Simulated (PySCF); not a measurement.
# CH5FOSi: core binding energies at several levels of theory

Aim: compute the core binding energies of CH5FOSi (`CO[SiH2]F`) at several levels, and see how far they spread and what each costs.

Programs: PySCF 2.14.0, with density-fitted response routines of our own. Each step states its level of theory. These are calculated values for one molecule in the gas phase, unless marked as measured. Atoms are numbered from 0 throughout.

## 1. The starting structure

9 atoms, charge 0, multiplicity 1; geometry from: GFN2-xTB. The atoms were then displaced at random by about 0.01 Å, so the start is not that level's minimum.

Bonds of the start (Å): C0–O1 1.38, O1–Si2 1.59, Si2–F3 1.62, C0–H4 1.12, C0–H5 1.09, C0–H6 1.07, Si2–H7 1.47, Si2–H8 1.48.

## 2. Relaxing the molecule at PBE0-D3(BJ)/def2-SVP

What the job is given:

```
{"job": {"xc": "PBE0", "basis": "def2-SVP", "d3": "d3bj", "grid": 1, "shake": 0.01, "kind": "geom"}, "charge": 0, "multiplicity": 1}
C     -1.343050     0.007560    -0.278580
O     -0.122360     0.647040    -0.143300
Si     1.297260     0.089540     0.312830
F      1.814410    -1.098060    -0.663220
H     -2.049540     0.750540    -0.738030
H     -1.755610    -0.272930     0.687360
H     -1.282760    -0.844270    -0.931090
H      2.171720     1.246320     0.073610
H      1.327740    -0.542900     1.646690
```

Started as:

```
OMP_NUM_THREADS=1 python probes_run.py task.json out
```

The driver reads the jobs from task.json and runs them one after another.

Standard output:

```text
step   0  E = -505.14615188  max force = 0.033925
step   1  E = -505.15051799  max force = 0.009398
step   2  E = -505.15100697  max force = 0.002263
step   3  E = -505.15107718  max force = 0.000773
step   4  E = -505.15111246  max force = 0.001009
step   5  E = -505.15114616  max force = 0.001032
step   6  E = -505.15119057  max force = 0.000969
step   7  E = -505.15122519  max force = 0.001248
step   8  E = -505.15125875  max force = 0.001080
step   9  E = -505.15128704  max force = 0.001208
step  10  E = -505.15131062  max force = 0.000836
step  11  E = -505.15132353  max force = 0.000347
optimisation converged
```

Run time: 23 s. Hardware: 1 thread of Arm Neoverse V1, shared host; peak memory 0.35 GiB.

Relaxation path:

```tsv
step	energy from step 0 (eV)	largest force component (eV/Å)
0	0.0000	1.7445
1	-0.1188	0.4833
2	-0.1321	0.1164
3	-0.1340	0.0397
4	-0.1350	0.0519
5	-0.1359	0.0531
6	-0.1371	0.0498
7	-0.1381	0.0642
8	-0.1390	0.0555
9	-0.1397	0.0621
10	-0.1404	0.0430
11	-0.1407	0.0178
```

Close pairs (by a distance rule), those that changed most:

```tsv
bond	before (Å)	after (Å)	change (Å)
O1–Si2	1.592	1.643	+0.051
C0–H6	1.075	1.103	+0.028
C0–H4	1.123	1.100	-0.023
C0–H5	1.087	1.106	+0.019
C0–O1	1.385	1.403	+0.018
Si2–H8	1.477	1.489	+0.013
Si2–H7	1.470	1.480	+0.010
Si2–F3	1.622	1.622	+0.000
```

The end geometry stands in the next job.

```tsv
at the end point	value
point group (found at 0.08 Å tolerance)	C1
rotational constants (GHz, main isotopes)	12.766, 3.754, 3.215
dipole moment (D)	1.62
```

## 3. X-ray photoelectron lines: SCAN, X2C

What the job is given:

```
{"job": {"kind": "xps"}, "charge": 0, "multiplicity": 1}
C     -1.403256    -0.061069    -0.665947
O     -0.151863     0.572251    -0.690250
Si     1.226380     0.007352     0.003072
F      1.775034    -1.286586    -0.807357
H     -2.178911     0.677316    -0.917453
H     -1.638263    -0.479838     0.330029
H     -1.452791    -0.879370    -1.404082
H      2.233989     1.086617    -0.095603
H      0.964890    -0.449793     1.396318
```

Method: delta-SCF UKS SCAN, pcX-2 on the ionised atom, pcseg-1 elsewhere, spin-free X2C.

Standard output:

```text
ground state, core basis on atom 0 (C), 116 functions
  cycle   1  E = -506.24576332  |g| = 7.51e-01
  cycle   2  E = -505.96793745  |g| = 1.43e+00
  cycle   3  E = -506.34591184  |g| = 9.67e-02
  cycle   4  E = -506.34692738  |g| = 7.34e-02
  cycle   5  E = -506.34781459  |g| = 1.32e-02
  cycle   6  E = -506.34784165  |g| = 3.86e-03
  cycle   7  E = -506.34784530  |g| = 9.98e-04
  cycle   8  E = -506.34784545  |g| = 1.10e-04
  E(ground) = -506.37918290 Eh
hole in C 1s of atom 0
  cycle   1  E = -495.04377486  |g| = 1.49e+00
  cycle   2  E = -493.52354060  |g| = 2.20e+00
  cycle   3  E = -495.47210857  |g| = 5.16e-01
  cycle   4  E = -495.53052262  |g| = 4.01e-01
  cycle   5  E = -495.58494522  |g| = 9.47e-02
  cycle   6  E = -495.58805252  |g| = 2.76e-02
  cycle   7  E = -495.58827743  |g| = 1.40e-02
  cycle   8  E = -495.58834837  |g| = 3.55e-03
  cycle   9  E = -495.58835985  |g| = 1.40e-03
  cycle  10  E = -495.58836218  |g| = 4.67e-04
  E(ion) = -495.61876666 Eh   <S^2> = 0.7712   hole on atom = 1.000   binding energy = 292.806 eV
ground state, core basis on atom 1 (O), 116 functions
  cycle   1  E = -506.38040794  |g| = 9.89e-02
  cycle   2  E = -506.37968840  |g| = 7.62e-02
  cycle   3  E = -506.38011407  |g| = 6.04e-02
  cycle   4  E = -506.38073482  |g| = 5.97e-03
  cycle   5  E = -506.38074397  |g| = 1.43e-03
  cycle   6  E = -506.38074401  |g| = 3.18e-04
  E(ground) = -506.40990460 Eh
hole in O 1s of atom 1
  cycle   1  E = -485.76511914  |g| = 2.23e+00
  cycle   2  E = -485.31270574  |g| = 2.21e+00
  cycle   3  E = -486.53178548  |g| = 4.30e-01
  cycle   4  E = -486.56059443  |g| = 2.74e-01
  cycle   5  E = -486.58363100  |g| = 6.61e-02
  cycle   6  E = -486.58505107  |g| = 9.42e-03
  cycle   7  E = -486.58508315  |g| = 3.99e-03
  cycle   8  E = -486.58508995  |g| = 9.36e-04
  cycle   9  E = -486.58509100  |g| = 1.83e-04
  E(ion) = -486.61491440 Eh   <S^2> = 0.7616   hole on atom = 1.000   binding energy = 538.649 eV
ground state, core basis on atom 2 (Si), 127 functions
  cycle   1  E = -506.45525775  |g| = 3.01e-01
  cycle   2  E = -506.45286062  |g| = 1.50e-01
  cycle   3  E = -506.45160068  |g| = 1.66e-01
  cycle   4  E = -506.45666212  |g| = 1.81e-02
  cycle   5  E = -506.45671093  |g| = 4.53e-03
  cycle   6  E = -506.45671281  |g| = 7.44e-04
  cycle   7  E = -506.45671289  |g| = 1.81e-04
  E(ground) = -506.44667191 Eh
hole in Si 1s of atom 2
  cycle   1  E = -437.48070120  |g| = 4.35e+00
  cycle   2  E = -437.58093229  |g| = 2.17e+00
  cycle   3  E = -438.07224845  |g| = 1.01e+00
  cycle   4  E = -438.44736897  |g| = 4.33e-01
  cycle   5  E = -438.50783602  |g| = 1.12e-01
  cycle   6  E = -438.51256838  |g| = 5.07e-02
  cycle   7  E = -438.51321653  |g| = 2.82e-02
  cycle   8  E = -438.51348094  |g| = 6.24e-03
  cycle   9  E = -438.51349783  |g| = 1.35e-03
  cycle  10  E = -438.51349868  |g| = 2.81e-04
  E(ion) = -438.51195354 Eh   <S^2> = 0.7522   hole on atom = 1.000   binding energy = 1848.598 eV
hole in Si 2p of atom 2
  cycle   1  E = -502.14748298  |g| = 1.23e+00
  cycle   2  E = -502.05449325  |g| = 1.11e+00
  cycle   3  E = -502.36839246  |g| = 4.62e-01
  cycle   4  E = -502.44672276  |g| = 1.22e-01
  cycle   5  E = -502.45137257  |g| = 4.47e-02
  cycle   6  E = -502.45191312  |g| = 2.79e-02
  cycle   7  E = -502.45218054  |g| = 6.43e-03
  cycle   8  E = -502.45219426  |g| = 2.37e-03
  cycle   9  E = -502.45219662  |g| = 2.58e-04
  E(ion) = -502.45331002 Eh   <S^2> = 0.7520   hole on atom = 1.003   binding energy = 108.665 eV
  2p3/2 = 108.499 eV   2p1/2 = 109.126 eV
ground state, core basis on atom 3 (F), 116 functions
  cycle   1  E = -506.39230866  |g| = 1.23e-01
  cycle   2  E = -506.39175015  |g| = 8.32e-02
  cycle   3  E = -506.39202149  |g| = 7.11e-02
  cycle   4  E = -506.39272722  |g| = 6.55e-03
  cycle   5  E = -506.39273562  |g| = 2.12e-03
  cycle   6  E = -506.39273533  |g| = 2.36e-04
  E(ground) = -506.42712852 Eh
hole in F 1s of atom 3
  cycle   1  E = -480.05243890  |g| = 2.58e+00
  cycle   2  E = -480.00381845  |g| = 2.12e+00
  cycle   3  E = -480.87515325  |g| = 4.33e-01
  cycle   4  E = -480.84345227  |g| = 4.95e-01
  cycle   5  E = -480.94004762  |g| = 3.85e-02
  cycle   6  E = -480.94063761  |g| = 1.00e-02
  cycle   7  E = -480.94068154  |g| = 3.93e-03
  cycle   8  E = -480.94068878  |g| = 1.01e-03
  cycle   9  E = -480.94068891  |g| = 2.45e-04
  E(ion) = -480.98088971 Eh   <S^2> = 0.7567   hole on atom = 1.000   binding energy = 692.427 eV
```

Wall time 15 s (1 thread of Arm Neoverse V1, shared host); peak memory 0.39 GiB.

The holes in one table. −ε is the ground-state orbital energy:

```tsv
hole	stands for	environment	ΔSCF (eV; 2p as the shell's mean)	−ε (eV)	⟨S²⟩
C1s on C0	C0	methyl carbon bonded to O	292.81	275.3	0.771
O1s on O1	O1	oxygen bonded to C, Si	538.65	517.0	0.762
Si1s on Si2	Si2	silicon bonded to F, O, 2 H	1848.60	1794.7	0.752
Si2p on Si2	Si2	silicon bonded to F, O, 2 H	108.71	97.4	0.752
F1s on F3	F3	fluorine bonded to Si	692.43	666.3	0.757
```

With the spin-orbit splitting: Si2 2p3/2 108.50, 2p1/2 109.13 eV. The table gives each 2p level as the mean over the whole 2p shell (two parts 2p3/2, one part 2p1/2), which differs a little from the single hole in the log.

## 4. Core-electron binding energies: B3LYP, X2C

The job, as its differences from that of step 3:

```diff
@@ -1,2 +1,2 @@
-{"job": {"kind": "xps"}, "charge": 0, "multiplicity": 1}
+{"job": {"kind": "xps", "xc": "B3LYP"}, "charge": 0, "multiplicity": 1}
 C     -1.403256    -0.061069    -0.665947
```

Method: delta-SCF UKS B3LYP, pcX-2 on the ionised atom, pcseg-1 elsewhere, spin-free X2C.

Standard output:

```text
ground state, core basis on atom 0 (C), 116 functions
  cycle   1  E = -506.34319006  |g| = 7.62e-01
  cycle   2  E = -506.13631555  |g| = 1.31e+00
  cycle   3  E = -506.44691660  |g| = 7.39e-02
  cycle   4  E = -506.44741517  |g| = 5.72e-02
  cycle   5  E = -506.44795269  |g| = 7.98e-03
  cycle   6  E = -506.44796337  |g| = 1.39e-03
  cycle   7  E = -506.44796486  |g| = 4.17e-04
  E(ground) = -506.44803953 Eh
hole in C 1s of atom 0
  cycle   1  E = -495.14678722  |g| = 1.50e+00
  cycle   2  E = -494.40439132  |g| = 1.88e+00
  cycle   3  E = -495.64973812  |g| = 2.87e-01
  cycle   4  E = -495.68386387  |g| = 5.43e-02
  cycle   5  E = -495.68484788  |g| = 2.76e-02
  cycle   6  E = -495.68508365  |g| = 8.14e-03
  cycle   7  E = -495.68511068  |g| = 1.69e-03
  cycle   8  E = -495.68511454  |g| = 1.20e-03
  cycle   9  E = -495.68511520  |g| = 5.60e-04
  cycle  10  E = -495.68511555  |g| = 9.59e-05
  E(ion) = -495.68522046 Eh   <S^2> = 0.7610   hole on atom = 1.000   binding energy = 292.871 eV
ground state, core basis on atom 1 (O), 116 functions
  cycle   1  E = -506.47915863  |g| = 6.90e-02
  cycle   2  E = -506.47891194  |g| = 4.95e-02
  cycle   3  E = -506.47911050  |g| = 3.59e-02
  cycle   4  E = -506.47932151  |g| = 2.34e-03
  cycle   5  E = -506.47932228  |g| = 6.14e-04
  cycle   6  E = -506.47932164  |g| = 1.05e-04
  E(ground) = -506.47935676 Eh
hole in O 1s of atom 1
  cycle   1  E = -485.87874347  |g| = 2.24e+00
  cycle   2  E = -485.53486558  |g| = 2.17e+00
  cycle   3  E = -486.66299181  |g| = 3.28e-01
  cycle   4  E = -486.68480722  |g| = 1.62e-01
  cycle   5  E = -486.69279546  |g| = 3.83e-02
  cycle   6  E = -486.69325307  |g| = 5.37e-03
  cycle   7  E = -486.69326435  |g| = 1.83e-03
  cycle   8  E = -486.69326665  |g| = 3.33e-04
  E(ion) = -486.69347694 Eh   <S^2> = 0.7568   hole on atom = 1.000   binding energy = 538.401 eV
ground state, core basis on atom 2 (Si), 127 functions
  cycle   1  E = -506.52875502  |g| = 1.77e-01
  cycle   2  E = -506.52829092  |g| = 9.23e-02
  cycle   3  E = -506.52862552  |g| = 7.39e-02
  cycle   4  E = -506.52958659  |g| = 1.26e-02
  cycle   5  E = -506.52961201  |g| = 1.95e-03
  cycle   6  E = -506.52961456  |g| = 3.34e-04
  E(ground) = -506.52984985 Eh
hole in Si 1s of atom 2
  cycle   1  E = -437.59119149  |g| = 4.38e+00
  cycle   2  E = -437.92943678  |g| = 2.02e+00
  cycle   3  E = -438.37921851  |g| = 8.14e-01
  cycle   4  E = -438.59051715  |g| = 3.78e-01
  cycle   5  E = -438.63902315  |g| = 7.98e-02
  cycle   6  E = -438.64140867  |g| = 3.48e-02
  cycle   7  E = -438.64179864  |g| = 8.14e-03
  cycle   8  E = -438.64182182  |g| = 1.92e-03
  cycle   9  E = -438.64182418  |g| = 2.78e-04
  E(ion) = -438.64200547 Eh   <S^2> = 0.7516   hole on atom = 1.000   binding energy = 1847.322 eV
hole in Si 2p of atom 2
  cycle   1  E = -502.22478448  |g| = 1.22e+00
  cycle   2  E = -502.24151418  |g| = 9.95e-01
  cycle   3  E = -502.48562481  |g| = 3.47e-01
  cycle   4  E = -502.52766831  |g| = 8.95e-02
  cycle   5  E = -502.53021409  |g| = 3.10e-02
  cycle   6  E = -502.53052644  |g| = 1.44e-02
  cycle   7  E = -502.53060082  |g| = 1.73e-03
  cycle   8  E = -502.53060190  |g| = 5.48e-04
  cycle   9  E = -502.53060209  |g| = 1.24e-04
  E(ion) = -502.53078498 Eh   <S^2> = 0.7516   hole on atom = 1.002   binding energy = 108.820 eV
  2p3/2 = 108.569 eV   2p1/2 = 109.191 eV
ground state, core basis on atom 3 (F), 116 functions
  cycle   1  E = -506.49950777  |g| = 8.57e-02
  cycle   2  E = -506.49931993  |g| = 5.33e-02
  cycle   3  E = -506.49948570  |g| = 4.20e-02
  cycle   4  E = -506.49975178  |g| = 3.89e-03
  cycle   5  E = -506.49975331  |g| = 1.04e-03
  cycle   6  E = -506.49975537  |g| = 1.27e-04
  E(ground) = -506.49960589 Eh
hole in F 1s of atom 3
  cycle   1  E = -480.16948612  |g| = 2.60e+00
  cycle   2  E = -480.22876201  |g| = 2.08e+00
  cycle   3  E = -481.03502673  |g| = 3.16e-01
  cycle   4  E = -481.02403300  |g| = 3.25e-01
  cycle   5  E = -481.06454850  |g| = 1.59e-02
  cycle   6  E = -481.06463959  |g| = 3.92e-03
  cycle   7  E = -481.06464567  |g| = 1.29e-03
  cycle   8  E = -481.06464687  |g| = 2.46e-04
  E(ion) = -481.06436880 Eh   <S^2> = 0.7545   hole on atom = 1.000   binding energy = 692.128 eV
```

It took 17 s on 1 thread of Arm Neoverse V1, shared host; peak memory 0.46 GiB.

Binding energies by hole, beside the orbital energy of the ground state; the difference holds orbital relaxation and, for a density functional, its self-interaction error:

```tsv
hole	stands for	environment	ΔSCF (eV; 2p as the shell's mean)	−ε (eV)	⟨S²⟩
C1s on C0	C0	methyl carbon bonded to O	292.87	278.6	0.761
O1s on O1	O1	oxygen bonded to C, Si	538.40	521.2	0.757
Si1s on Si2	Si2	silicon bonded to F, O, 2 H	1847.32	1804.3	0.752
Si2p on Si2	Si2	silicon bonded to F, O, 2 H	108.78	100.0	0.752
F1s on F3	F3	fluorine bonded to Si	692.13	671.8	0.754
```

With the spin-orbit splitting: Si2 2p3/2 108.57, 2p1/2 109.19 eV. The table gives each 2p level as the mean over the whole 2p shell (two parts 2p3/2, one part 2p1/2), which differs a little from the single hole in the log.

## 5. Core holes by ΔSCF: PBE0, X2C

The job, as its differences from that of step 4:

```diff
@@ -1,2 +1,2 @@
-{"job": {"kind": "xps", "xc": "B3LYP"}, "charge": 0, "multiplicity": 1}
+{"job": {"kind": "xps", "xc": "PBE0"}, "charge": 0, "multiplicity": 1}
 C     -1.403256    -0.061069    -0.665947
```

With the program's defaults for keys left out, this is: delta-SCF UKS PBE0, pcX-2 on the ionised atom, pcseg-1 elsewhere, spin-free X2C.

Standard output:

```text
ground state, core basis on atom 0 (C), 116 functions
  cycle   1  E = -505.97826937  |g| = 6.93e-01
  cycle   2  E = -505.85152499  |g| = 1.09e+00
  cycle   3  E = -506.06504660  |g| = 5.59e-02
  cycle   4  E = -506.06534911  |g| = 4.14e-02
  cycle   5  E = -506.06563285  |g| = 6.37e-03
  cycle   6  E = -506.06564130  |g| = 8.28e-04
  cycle   7  E = -506.06564024  |g| = 3.00e-04
  E(ground) = -506.06570612 Eh
hole in C 1s of atom 0
  cycle   1  E = -494.78760529  |g| = 1.50e+00
  cycle   2  E = -494.29052164  |g| = 1.69e+00
  cycle   3  E = -495.29376341  |g| = 2.75e-01
  cycle   4  E = -495.32287520  |g| = 7.28e-02
  cycle   5  E = -495.32429275  |g| = 4.14e-02
  cycle   6  E = -495.32494850  |g| = 5.13e-03
  cycle   7  E = -495.32496458  |g| = 2.57e-03
  cycle   8  E = -495.32496905  |g| = 1.69e-03
  cycle   9  E = -495.32497055  |g| = 3.49e-04
  E(ion) = -495.32505588 Eh   <S^2> = 0.7643   hole on atom = 1.000   binding energy = 292.268 eV
ground state, core basis on atom 1 (O), 116 functions
  cycle   1  E = -506.09763130  |g| = 9.20e-02
  cycle   2  E = -506.09746114  |g| = 4.49e-02
  cycle   3  E = -506.09747844  |g| = 4.44e-02
  cycle   4  E = -506.09780178  |g| = 2.60e-03
  cycle   5  E = -506.09780278  |g| = 5.61e-04
  cycle   6  E = -506.09780282  |g| = 1.06e-04
  E(ground) = -506.09783040 Eh
hole in O 1s of atom 1
  cycle   1  E = -485.51108013  |g| = 2.24e+00
  cycle   2  E = -485.28340918  |g| = 2.06e+00
  cycle   3  E = -486.30246251  |g| = 3.04e-01
  cycle   4  E = -486.32296033  |g| = 1.34e-01
  cycle   5  E = -486.32848544  |g| = 3.33e-02
  cycle   6  E = -486.32883461  |g| = 4.53e-03
  cycle   7  E = -486.32884389  |g| = 1.72e-03
  cycle   8  E = -486.32884560  |g| = 3.75e-04
  E(ion) = -486.32901023 Eh   <S^2> = 0.7580   hole on atom = 1.000   binding energy = 537.937 eV
ground state, core basis on atom 2 (Si), 127 functions
  cycle   1  E = -506.14620851  |g| = 2.19e-01
  cycle   2  E = -506.14559837  |g| = 9.50e-02
  cycle   3  E = -506.14563769  |g| = 9.00e-02
  cycle   4  E = -506.14710039  |g| = 9.41e-03
  cycle   5  E = -506.14711227  |g| = 1.66e-03
  cycle   6  E = -506.14711276  |g| = 2.38e-04
  E(ground) = -506.14728027 Eh
hole in Si 1s of atom 2
  cycle   1  E = -437.24045292  |g| = 4.38e+00
  cycle   2  E = -437.69980813  |g| = 1.88e+00
  cycle   3  E = -438.09346534  |g| = 7.12e-01
  cycle   4  E = -438.25466801  |g| = 3.21e-01
  cycle   5  E = -438.28998798  |g| = 6.16e-02
  cycle   6  E = -438.29143422  |g| = 2.48e-02
  cycle   7  E = -438.29163297  |g| = 6.18e-03
  cycle   8  E = -438.29164650  |g| = 1.36e-03
  cycle   9  E = -438.29164792  |g| = 2.48e-04
  E(ion) = -438.29177641 Eh   <S^2> = 0.7517   hole on atom = 1.000   binding energy = 1846.442 eV
hole in Si 2p of atom 2
  cycle   1  E = -501.85587504  |g| = 1.22e+00
  cycle   2  E = -501.92100437  |g| = 9.14e-01
  cycle   3  E = -502.12594380  |g| = 3.08e-01
  cycle   4  E = -502.15911494  |g| = 7.63e-02
  cycle   5  E = -502.16099306  |g| = 2.50e-02
  cycle   6  E = -502.16120442  |g| = 1.12e-02
  cycle   7  E = -502.16124880  |g| = 1.46e-03
  cycle   8  E = -502.16124957  |g| = 5.40e-04
  cycle   9  E = -502.16124961  |g| = 1.33e-04
  E(ion) = -502.16137471 Eh   <S^2> = 0.7520   hole on atom = 1.002   binding energy = 108.462 eV
  2p3/2 = 108.212 eV   2p1/2 = 108.831 eV
ground state, core basis on atom 3 (F), 116 functions
  cycle   1  E = -506.11752773  |g| = 1.11e-01
  cycle   2  E = -506.11740435  |g| = 4.69e-02
  cycle   3  E = -506.11737668  |g| = 4.90e-02
  cycle   4  E = -506.11773901  |g| = 2.99e-03
  cycle   5  E = -506.11773969  |g| = 8.62e-04
  cycle   6  E = -506.11773914  |g| = 1.02e-04
  E(ground) = -506.11764185 Eh
hole in F 1s of atom 3
  cycle   1  E = -479.80679054  |g| = 2.60e+00
  cycle   2  E = -479.96218458  |g| = 1.97e+00
  cycle   3  E = -480.68435032  |g| = 2.74e-01
  cycle   4  E = -480.68082891  |g| = 2.56e-01
  cycle   5  E = -480.70590376  |g| = 1.32e-02
  cycle   6  E = -480.70596564  |g| = 3.07e-03
  cycle   7  E = -480.70596951  |g| = 1.11e-03
  cycle   8  E = -480.70597001  |g| = 2.42e-04
  E(ion) = -480.70574700 Eh   <S^2> = 0.7551   hole on atom = 1.000   binding energy = 691.493 eV
```

It took 16 s on 1 thread of Arm Neoverse V1, shared host; peak memory 0.46 GiB.

Binding energies by hole, beside the orbital energy of the ground state; the difference holds orbital relaxation and, for a density functional, its self-interaction error:

```tsv
hole	stands for	environment	ΔSCF (eV; 2p as the shell's mean)	−ε (eV)	⟨S²⟩
C1s on C0	C0	methyl carbon bonded to O	292.27	279.9	0.764
O1s on O1	O1	oxygen bonded to C, Si	537.94	523.4	0.758
Si1s on Si2	Si2	silicon bonded to F, O, 2 H	1846.44	1808.0	0.752
Si2p on Si2	Si2	silicon bonded to F, O, 2 H	108.42	100.7	0.752
F1s on F3	F3	fluorine bonded to Si	691.49	674.2	0.755
```

With the spin-orbit splitting: Si2 2p3/2 108.21, 2p1/2 108.83 eV. The table gives each 2p level as the mean over the whole 2p shell (two parts 2p3/2, one part 2p1/2), which differs a little from the single hole in the log.

(Part 1 of 3 ends here.)
